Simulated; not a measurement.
# SmHf3As: one candidate of a structure search

Where does this trial cell of SmHf3As go when cell and atoms are let free?

Program: an electronic-structure code. Level of theory: DFT PBE, scalar-relativistic, plane waves, PAW; 4f electrons in the core of a trivalent norm-conserving potential. These are calculated values, not measurements.

## 1. The system as given

It takes space group Pm-3m (No. 221, cubic). Conventional cell: a = 4.503 Å, b = 4.503 Å, c = 4.503 Å, α = 90.00°, β = 90.00°, γ = 90.00°. Sm (site symmetry m-3m) is surrounded by 12 Hf at 3.18 Å. Around Hf (site symmetry 4/mmm) lie 2 As at 2.25 Å. As (site symmetry m-3m) has 6 Hf at 2.25 Å as nearest neighbours.

Coordinates:

```xyz
5
Lattice="4.5033 0.0000 0.0000 0.0000 4.5033 0.0000 0.0000 0.0000 4.5033" Properties=species:S:1:pos:R:3 pbc="T T T"
Sm    0.0000    0.0000    0.0000
Hf    2.2516    2.2516    0.0000
Hf    0.0000    2.2516    2.2516
Hf    2.2516    0.0000    2.2516
As    2.2516    2.2516    2.2516
```

A structure generator made this guess: species swapped into a database cell of CeVO3 (Pm-3m, No. 221), with Sm on the Ce sites, As on the V sites and Hf on the O sites. Lengths come from tabulated atomic sizes and are only a guess.

## 2. The guess as it stands, on a coarse mesh

Contents of input.yaml:

```yaml
crystal:
  lattice:
    - [4.50325997, 0.0, 0.0]
    - [0.0, 4.50325997, 0.0]
    - [0.0, 0.0, 4.50325997]
  atoms:
    - { symbol: Sm, position: [0.0, 0.0, 0.0] }
    - { symbol: Hf, position: [0.5, 0.5, 0.0] }
    - { symbol: Hf, position: [0.0, 0.5, 0.5] }
    - { symbol: Hf, position: [0.5, 0.0, 0.5] }
    - { symbol: As, position: [0.5, 0.5, 0.5] }
basis:
  ecutwfc: 690
kpoints:
  mp_grid: { grid: [4, 4, 4] }
hamiltonian:
  xc: pbe
  pseudopotentials:
    kind: paw
    paw: { Sm: "pseudopotentials/pbe/nc/lanthanide_3plus/Sm.nc.paw" }
scf:
  occupations: { method: gaussian, width: 0.1 }
  lower_state_search: "off"
output:
  forces: true
  stress: true
  eigenvalues: true
```

Run with:

```console
dft run input.yaml --threads 1 --pin off --max-ram 2560MiB --backend cpu --events-out ev --progress --plain --runs-dir out
```

The program printed, cut to the lines that bear on the results:

```text
[...]
SCF converged after 10 iterations
Free energy (F): -53104.681221 eV
[...]
E sigma→0 (E₀):  -53104.669559 eV
Entropy (-TS):   -0.023323 eV (-4.665 meV/atom)
Fermi energy:    21.404147 eV
[...]
--- Forces (eV/Å), atoms counted from 1 ---
  atom   1  Sm    -0.00000000    -0.00000000     0.00000000
  atom   2  Hf     0.00000000    -0.00000000     0.00000000
  atom   3  Hf     0.00000000     0.00000000     0.00000000
  atom   4  Hf    -0.00000000    -0.00000000     0.00000000
  atom   5  As     0.00000000    -0.00000000    -0.00000000
[...]
--- Stress (GPa, compression-positive) ---
       62.961382       0.000000       0.000000
        0.000000      62.961382       0.000000
        0.000000       0.000000      62.961382
  P = ⅓ Tr σ = 62.9614 GPa (629.614 kbar)
--- Band table (eV; the first three rows and the last of 10) ---
[...]
```

Run time: 7.4 s. Hardware: 1 thread of Arm Neoverse V2, shared host; peak memory 0.44 GiB.

From the probe: pressure 63.0 GPa, largest force 0.00 eV/Å, gap on this mesh none (metal). A cheap, loose relaxation comes first.

(Part 1 of 3 ends here.)
